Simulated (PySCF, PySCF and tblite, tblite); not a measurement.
# C₉H₁₀O₂S: telling isomers apart by computed NMR, part 4 of 4

PySCF and tblite. Atoms count from 0.

### Step 14. Boltzmann average, isomer A: properties at wB97X/6-31G*

The job: settings as JSON, then the geometry in Å.

```
{"job": {"study": "conf", "smiles": "COC(=O)C1=C/C(=C/SC)C=C1", "search": {"seed": 2578, "n_embed": 150, "ff_keep": 22, "window": 2.5, "nmax": 6, "temps": [250, 298.15, 350], "t_ref": 298.15, "order": 0.001}, "level": {"nmr": {"xc": "wB97X", "basis": "6-31G*", "grid": 1}, "sp": {"xc": "HSE06", "basis": "6-31G*"}, "change": "wB97X/6-31G*; energies HSE06/6-31G*; grid level 1"}, "kind": "conf"}, "charge": 0, "multiplicity": 1}
C     -3.965316    -1.821809     1.194589
O     -2.696406    -1.285116     0.861947
C     -2.717597    -0.188288     0.073321
O     -3.744566     0.308722    -0.325507
C     -1.372642     0.300304    -0.223191
C     -0.184412    -0.215790     0.196627
C      0.871913     0.606049    -0.351217
C      2.195430     0.409875    -0.154410
S      3.440066     1.401670    -0.814597
C      4.908380     0.557427    -0.148453
C      0.225516     1.648810    -1.128099
C     -1.106579     1.467256    -1.051933
H     -4.561921    -1.083211     1.735072
H     -3.775634    -2.690556     1.820126
H     -4.505782    -2.111164     0.290292
H     -0.036669    -1.075463     0.821204
H      2.544043    -0.413474     0.452132
H      5.774222     1.103825    -0.507679
H      4.880624     0.580579     0.936788
H      4.937965    -0.464358    -0.514646
H      0.761014     2.414344    -1.657340
H     -1.882058     2.054002    -1.505874
```

Standard output:

```text
conformer  sym    E(xTB)   E(DFT)   G(298.15 K)  weight  dipole/D
    1     Cs      0.000    0.103    0.173   0.4275    3.811
    2     Cs      0.376    0.000    0.000   0.5725    5.621

mean shielding (ppm) by class
class atoms           250 K   298.15 K      350 K
  0 C  0            148.666    148.667    148.668
  1 O  1            187.143    187.087    187.043
  2 C  2              41.04     41.039     41.039
  3 O  3            -35.241    -35.175    -35.123
  4 C  4             67.382     67.383     67.383
  5 C  5             70.984     70.957     70.936
  6 C  6             65.372     65.378     65.383
  7 C  7             49.645     49.638     49.632
  8 S  8             526.35     526.36    526.368
  9 C  9            180.046    180.046    180.046
 10 C  10            85.238     85.236     85.235
 11 C  11            70.301      70.31     70.317
 12 H  12,13,14      28.677     28.677     28.677
 13 H  15            25.798     25.795     25.792
 14 H  16            25.643     25.642     25.641
 15 H  17,18,19      30.355     30.355     30.355
 16 H  20            26.124     26.124     26.125
 17 H  21             25.65     25.651     25.653
```

Run time: 2.9 min. Hardware: 1 thread of Intel Xeon Platinum 8488C, shared host. This counts the runs that the step sums up.

Against the first level, at 298 K (shieldings, ppm; largest changes first):

```
atoms  CAM-B3LYP/6-31G*  wB97X/6-31G*  change
   S8               504           526     +23
   O3             -42.2         -35.2    +7.0
   C6              60.3          65.4    +5.1
   O1             182.2         187.1    +4.9
   C9             175.8         180.0    +4.3
   C7              45.5          49.6    +4.1
  C11              66.5          70.3    +3.8
   C4              63.7          67.4    +3.7
   C0             145.3         148.7    +3.4
   C2              37.7          41.0    +3.3
```

Weights: from CAM-B3LYP/6-31G* energies 1: 45 %, 2: 55 %; from HSE06/6-31G* energies 1: 43 %, 2: 57 % (with a dispersion term where the level has one and the same thermal terms, so they don't follow from the SCF energies alone). Times: 1.9 min and 2.9 min.

### Step 15. The test of assignment

The job: settings as JSON, then the geometry in Å.

```
{"job": {"study": "set", "relation": "regioisomers", "members": [{"smiles": "[CH3:1][O:2][C:3](=[O:4])[C:5]1=[CH:6]/[C:7](=[CH:8]/[S:9][CH3:10])[CH:11]=[CH:12]1"}, {"smiles": "[CH3:1][O:2][C:3](=[O:4])[C:5]1=[CH:6][CH:7]=[CH:8]/[C:9]1=[CH:10]\\[S:11][CH3:12]"}], "charge": 0, "search": {"seed": 2578, "n_embed": 150, "ff_keep": 22, "window": 2.5, "nmax": 6, "temps": [250, 298.15, 350], "t_ref": 298.15, "order": 0.001}, "level": {"nmr": {"xc": "CAM-B3LYP", "basis": "6-31G*"}}, "dp4": {"C": [2.0, 10], "H": [0.15, 10]}, "second_levels": [{"nmr": {"xc": "wB97X", "basis": "6-31G*", "grid": 1}, "wide": true, "sp": {"xc": "HSE06", "basis": "6-31G*"}, "change": "wB97X/6-31G*; energies HSE06/6-31G*; grid level 1"}], "kind": "set"}, "charge": 0, "multiplicity": 1}
C     -4.784151    -0.541551    -0.371609
O     -3.424580    -0.684744    -0.001914
C     -2.551574     0.098711    -0.667499
O     -2.894018     0.877848    -1.527023
C     -1.175944    -0.114406    -0.223374
C     -0.081017     0.532024    -0.712335
C      1.078848     0.034077    -0.008113
C      2.351741     0.439821    -0.217704
S      3.725357    -0.162243     0.630057
C      5.042625     0.812069    -0.162270
C      0.594418    -0.957367     0.935843
C     -0.743592    -1.045575     0.808334
H     -5.345266    -1.232329     0.252875
H     -4.918812    -0.783723    -1.428392
H     -5.117995     0.485166    -0.204340
H     -0.068449     1.279515    -1.481940
H      2.570231     1.193690    -0.960091
H      4.867254     1.869653     0.010281
H      5.976780     0.512007     0.301028
H      5.069335     0.591350    -1.225084
H      1.232910    -1.503962     1.604270
H     -1.414513    -1.680645     1.354417
```

Standard output:

```text
isomer  G rel   conformers  SMILES
A     2.586      2   COC(=O)C1=C/C(=C/SC)C=C1
B     0.000      2   COC(=O)C1=CC=C/C1=C\SC

signals of isomer A at the second level: probabilities [1.0, 0.0]
```

The 2 candidates (regioisomers), with energies and dipoles from their ensembles above, at 298 K; shieldings at CAM-B3LYP/6-31G*:

```
isomer                    SMILES  conformers    ΔE    ΔG  μ rms (D)
     A  COC(=O)C1=C/C(=C/SC)C=C1           2  3.16  2.59       4.66
     B    COC(=O)C1=CC=C/C1=C\SC           2  0.00  0.00       1.43
```

Energies in kcal/mol.

The signals of isomer A, computed at a second level (wB97X/6-31G*), stand in for a spectrum. The test takes 9 C values, 10 H values (hydrogens on carbon alone). Each candidate's shieldings are matched to them as sorted lists by a straight-line fit, or by a shift alone where signals are few or close (slope 1; a small slope inflates the errors), and the errors are weighed by Student-t tails (C: width 2.0 ppm, H: width 0.15 ppm).

| candidate | C slope | C mean error | C largest | H slope | H mean error | H largest | P(C) | P(H) | P(all) |
| --- | --- | --- | --- | --- | --- | --- | --- | --- | --- |
| A | 1.00 | 0.5 | 1.4 | 0.97 | 0.02 | 0.05 | 100.0 | 100.0 | 100.0 |
| B | 1.01 | 3.0 | 7.3 | 1.10 | 0.33 | 1.27 | 0.0 | 0.0 | 0.0 |

Errors in ppm, probabilities in per cent.

### Step 16. Summary of results

This closing draws on all 4 parts.

| quantity | value |
| --- | --- |
| conformers, isomer A | 2; the first in weight is no. 2 (Cs), 55 % at 298 K |
| root-mean-square dipole, isomer A | 4.66 D |
| averaged 13C shifts, isomer A (CAM-B3LYP/6-31G*) | 157.3, 149.5, 134.8, 131.4, 128.5, 126.9, 112.8, 49.8, 19.3 ppm |
| averaged 1H shifts, isomer A (CAM-B3LYP/6-31G*) | 6.84, 6.79, 6.60, 6.28, 3.85, 2.22 ppm |
| conformers, isomer B | 2; the first in weight is no. 1 (Cs), 97 % at 298 K |
| root-mean-square dipole, isomer B | 1.43 D |
| averaged 13C shifts, isomer B (CAM-B3LYP/6-31G*) | 158.6, 156.1, 135.3, 131.1, 123.6, 120.7, 117.2, 49.5, 19.5 ppm |
| averaged 1H shifts, isomer B (CAM-B3LYP/6-31G*) | 8.73, 7.05, 6.68, 6.26, 3.84, 2.29 ppm |
| lowest in free energy | isomer B |
| signals of A (wB97X/6-31G*) | best fit A, 100 % |

What this shows: Conformer 2 leads for isomer A with 55 % at 298 K, and its share goes from 55 % at 250 K to 54 % at 350 K. Among conformers of isomer A over 5 %, H15 differs by 0.29 ppm, while the average moves by 0.00 ppm from 250 to 350 K. At 298 K conformer 1 holds 97 % of the ensemble for isomer B (98 % at 250 K, 94 % at 350 K). Going from CAM-B3LYP/6-31G* to wB97X/6-31G* moves S8 of isomer A most, by 23 ppm of raw shielding; the energies behind both averages, dispersion terms included where typed, rank the same conformer first. The test names the right isomer, A, with 100 %. The stand-in spectrum is computed, so it shares geometries and errors with the candidates; a measured one would test harder.
